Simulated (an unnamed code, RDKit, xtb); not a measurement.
# Isomers of C4H8FNS, a sample narrowed down, part 2 of 2

Which of a sample of isomers of C4H8FNS is the most stable in the gas at 298.15 K, and what are its properties? The sample is small against all isomers, and the most stable one of this formula need not be in it.

xtb, the unnamed code and PySCF; isolated molecules. The steps go on from the part before.

### 10 c352b at MP2/def2-TZVPP

Contents of input.yaml:

```yaml
crystal:
  periodic: [false, false, false]
  atoms:
    - {symbol: C, position_ang: [0.119125, -0.039025, 2.343708]}
    - {symbol: C, position_ang: [0.916385, 0.902070, 1.457303]}
    - {symbol: C, position_ang: [0.667055, 0.685137, -0.024108]}
    - {symbol: C, position_ang: [1.042619, -0.709590, -0.493847]}
    - {symbol: F, position_ang: [-0.676114, 0.921108, -0.300760]}
    - {symbol: N, position_ang: [0.025037, -1.411293, -0.990914]}
    - {symbol: S, position_ang: [2.593847, -1.253709, -0.370541]}
    - {symbol: H, position_ang: [0.277073, 0.196633, 3.405950]}
    - {symbol: H, position_ang: [-0.958598, 0.041758, 2.137519]}
    - {symbol: H, position_ang: [0.424798, -1.085148, 2.186834]}
    - {symbol: H, position_ang: [1.996989, 0.774858, 1.620308]}
    - {symbol: H, position_ang: [0.669607, 1.952637, 1.680292]}
    - {symbol: H, position_ang: [1.254348, 1.401504, -0.621279]}
    - {symbol: H, position_ang: [0.194441, -2.347263, -1.336703]}
    - {symbol: H, position_ang: [-0.895529, -0.992083, -1.048562]}
basis:
  gaussian: {orbitals: def2-TZVPP}
correlation: {method: mp2, frozen_orbitals: {C: 1, "N": 1, S: 5, H: 0, F: 1}}
```

On the command line:

```console
$ dft run input.yaml --threads 4 --pin off --max-ram 7830MiB --events-out events.jsonl --progress --plain --runs-dir runs
```

The log of the run:

```text
Warning: RAYON_NUM_THREADS=4 ignored (pool sized by the plan → 4); use --threads N
Functional definition: HF
  name "HF"
  exchange = exact_x
  correlation = 0
2024 factors; integrals over basis functions are off by at most 1.1e-3 eV
mean field evaluation 1: about -19252.4855 eV, gradient 4.1e1 eV
mean field evaluation 2: about -19252.8378 eV, gradient 4.1e1 eV
mean field evaluation 4: about -19257.1613 eV, gradient 5.2e0 eV
mean field evaluation 8: about -19257.2460 eV, gradient 3.9e-1 eV
mean field evaluation 16: about -19257.2469 eV, gradient 2.3e-6 eV
mean field -19257.24688714 eV, -707.6907700717 hartree, gradient 2.3e-6 eV, S^2 0.000000; 0 other end points of the search recorded, 0 dependent functions left out
11 core orbitals not correlated: weight in the atoms' cores, before any rotation towards them, 1.000 or more for the frozen orbitals, at most 0.000 for the correlated occupied ones
reference -19257.24688714 eV, -707.6907700717 hartree; 21, 21 occupied and 308, 308 virtual orbitals, 2024 factors
second order -35.53498297 eV of doubles, -0.00000000 eV of singles
Total energy: -19292.78187011 eV, -708.9966566095 hartree
```

Run time: 9 s. Hardware: 4 threads of Arm Neoverse V1, shared host; peak memory 1.2 GiB.

### 11 c596b at CCSD(T)/def2-SVP

Contents of input.yaml:

```yaml
crystal:
  periodic: [false, false, false]
  atoms:
    - {symbol: C, position_ang: [0.625753, -1.649325, 0.245271]}
    - {symbol: C, position_ang: [-0.093776, -1.366795, -1.051392]}
    - {symbol: C, position_ang: [0.806004, -0.659885, -2.068650]}
    - {symbol: C, position_ang: [1.406580, 0.621128, -1.538623]}
    - {symbol: F, position_ang: [0.419371, 1.413442, -0.971980]}
    - {symbol: "N", position_ang: [0.498220, -0.690307, 1.174710]}
    - {symbol: S, position_ang: [1.547336, -3.000944, 0.463980]}
    - {symbol: H, position_ang: [0.043383, 0.188856, 0.955017]}
    - {symbol: H, position_ang: [1.015984, -0.781894, 2.040234]}
    - {symbol: H, position_ang: [-0.981775, -0.742620, -0.860057]}
    - {symbol: H, position_ang: [-0.432667, -2.323044, -1.469336]}
    - {symbol: H, position_ang: [1.630455, -1.331641, -2.357762]}
    - {symbol: H, position_ang: [0.216599, -0.451961, -2.976034]}
    - {symbol: H, position_ang: [1.890154, 1.201186, -2.340932]}
    - {symbol: H, position_ang: [2.157162, 0.414692, -0.757580]}
basis:
  gaussian:
    orbitals: def2-SVP
correlation:
  method: ccsd_t
  frozen_orbitals: {C: 1, "N": 1, S: 5, H: 0, F: 1}
```

On the command line:

```console
$ dft run input.yaml --threads 4 --pin off --max-ram 7830MiB --events-out events.jsonl --progress --plain --runs-dir runs
```

The log of the run, cut to the lines that bear on the results:

```text
Warning: RAYON_NUM_THREADS=4 ignored (pool sized by the plan → 4); use --threads N
[... 2 set-up lines as earlier in the session ...]
[...]
1433 factors; integrals over basis functions are off by at most 1.1e-3 eV
[...]
mean field -19243.61134757 eV, -707.1896732350 hartree, gradient 1.5e-6 eV, S^2 0.000000; 0 other end points of the search recorded, 0 dependent functions left out
11 core orbitals not correlated: weight in the atoms' cores, before any rotation towards them, 1.000 or more for the frozen orbitals, at most 0.000 for the correlated occupied ones
reference -19243.61134757 eV, -707.1896732350 hartree; 21, 21 occupied and 110, 110 virtual orbitals, 1433 factors
second order -28.15511422 eV of doubles, -0.00000000 eV of singles
cycle   1  -28.95545648 eV  change   -8.0e-1 eV  update   1.3e-1
[...]
cycle  10  -29.85796647 eV  change    9.1e-6 eV  update   3.1e-5
perturbative correction -0.94258095 eV, -0.0346392109 hartree
Total energy: -19274.41189499 eV, -708.3215724753 hartree
```

It took 29 s on 4 threads of Arm Neoverse V1, shared host; peak memory 1.2 GiB.

### 12 Free energies and the winner

Energies in kcal/mol from c352b; G adds the thermal terms to the CCSD(T)/def2-SVP + MP2/def2-TZVPP - MP2/def2-SVP energy. The columns left of the relaxed level are at the tight-binding geometries.

```csv
label,SMILES,spin,GFN2-xTB,HF/STO-3G,r2SCAN-D4/def2-SVP,PBE0-D3(BJ)/def2-SVP,HF/def2-SVP,MP2/def2-SVP,CCSD(T)/def2-SVP + MP2/def2-TZVPP - MP2/def2-SVP,G,share at equilibrium,T1
c352b,CC[C@H](F)C(N)=S,singlet,0.0,0.0,0.0,0.0,0.0,0.0,0.0,0.0,99.1 %,0.015
c596b,NC(=S)CCCF,singlet,0.5,2.8,4.2,3.7,2.7,3.3,2.6,2.8,0.9 %,0.015
c901d,CC(=N)CSCF,singlet,18.7,-2.6,26.1,24.5,22.7,23.0,17.3,15.2,< 0.1 %,0.011
```

Lowest found: c352b, `CC[C@H](F)C(N)=S`, a singlet. Bond lengths: C1–C2 1.519 Å, C2–C3 1.518 Å, C3–C4 1.519 Å, C3–F5 1.392 Å, C4–N6 1.332 Å, C4–S7 1.649 Å, C1–H8 1.099 Å, C1–H9 1.100 Å, C1–H10 1.101 Å, C2–H11 1.100 Å, C2–H12 1.102 Å, C3–H13 1.102 Å, N6–H14 1.012 Å, N6–H15 1.013 Å. Some angles: C1–C2–C3 113.3°, C2–C3–C4 113.1°, C2–C3–F5 109.2°, C4–C3–F5 109.4°, C3–C4–N6 114.2°, C3–C4–S7 120.8°, N6–C4–S7 124.9°, C1–C2–H11 110.9°, C1–C2–H12 110.8°, C3–C2–H11 106.8°.

```xyz
15

C     0.1191   -0.0390    2.3437
C     0.9164    0.9021    1.4573
C     0.6671    0.6851   -0.0241
C     1.0426   -0.7096   -0.4938
F    -0.6761    0.9211   -0.3008
N     0.0250   -1.4113   -0.9909
S     2.5938   -1.2537   -0.3705
H     0.2771    0.1966    3.4059
H    -0.9586    0.0418    2.1375
H     0.4248   -1.0851    2.1868
H     1.9970    0.7749    1.6203
H     0.6696    1.9526    1.6803
H     1.2543    1.4015   -0.6213
H     0.1944   -2.3473   -1.3367
H    -0.8955   -0.9921   -1.0486
```

### 13 What came out

The summary covers parts 1 to 2.

```
                                 quantity                                                                     value
                   lowest structure found                                                 CC[C@H](F)C(N)=S, singlet
                            next finalist                             NC(=S)CCCF, singlet, 2.8 kcal/mol higher in G
share at equilibrium, among the finalists                                                                    99.1 %
                                   funnel  31 starts, 30 minima at GFN2-xTB, 16 screening runs, 3 relaxed, 3 ranked
```

In words: The search ends on `CC[C@H](F)C(N)=S`. The margin, 2.8 kcal/mol, is modest. GFN2-xTB, r2SCAN-D4/def2-SVP, PBE0-D3(BJ)/def2-SVP, HF/def2-SVP and MP2/def2-SVP already put its bonding pattern lowest among the structures in one piece; HF/STO-3G favours the singlet CC(=N)CSCF. 11 minima inside the window were never screened. Lowest found is not proven lowest: the search is finite, and each finalist counts with one conformer. Only 8 drawn patterns were tried, so whole families of isomers are missing, and the result ranks this sample alone.
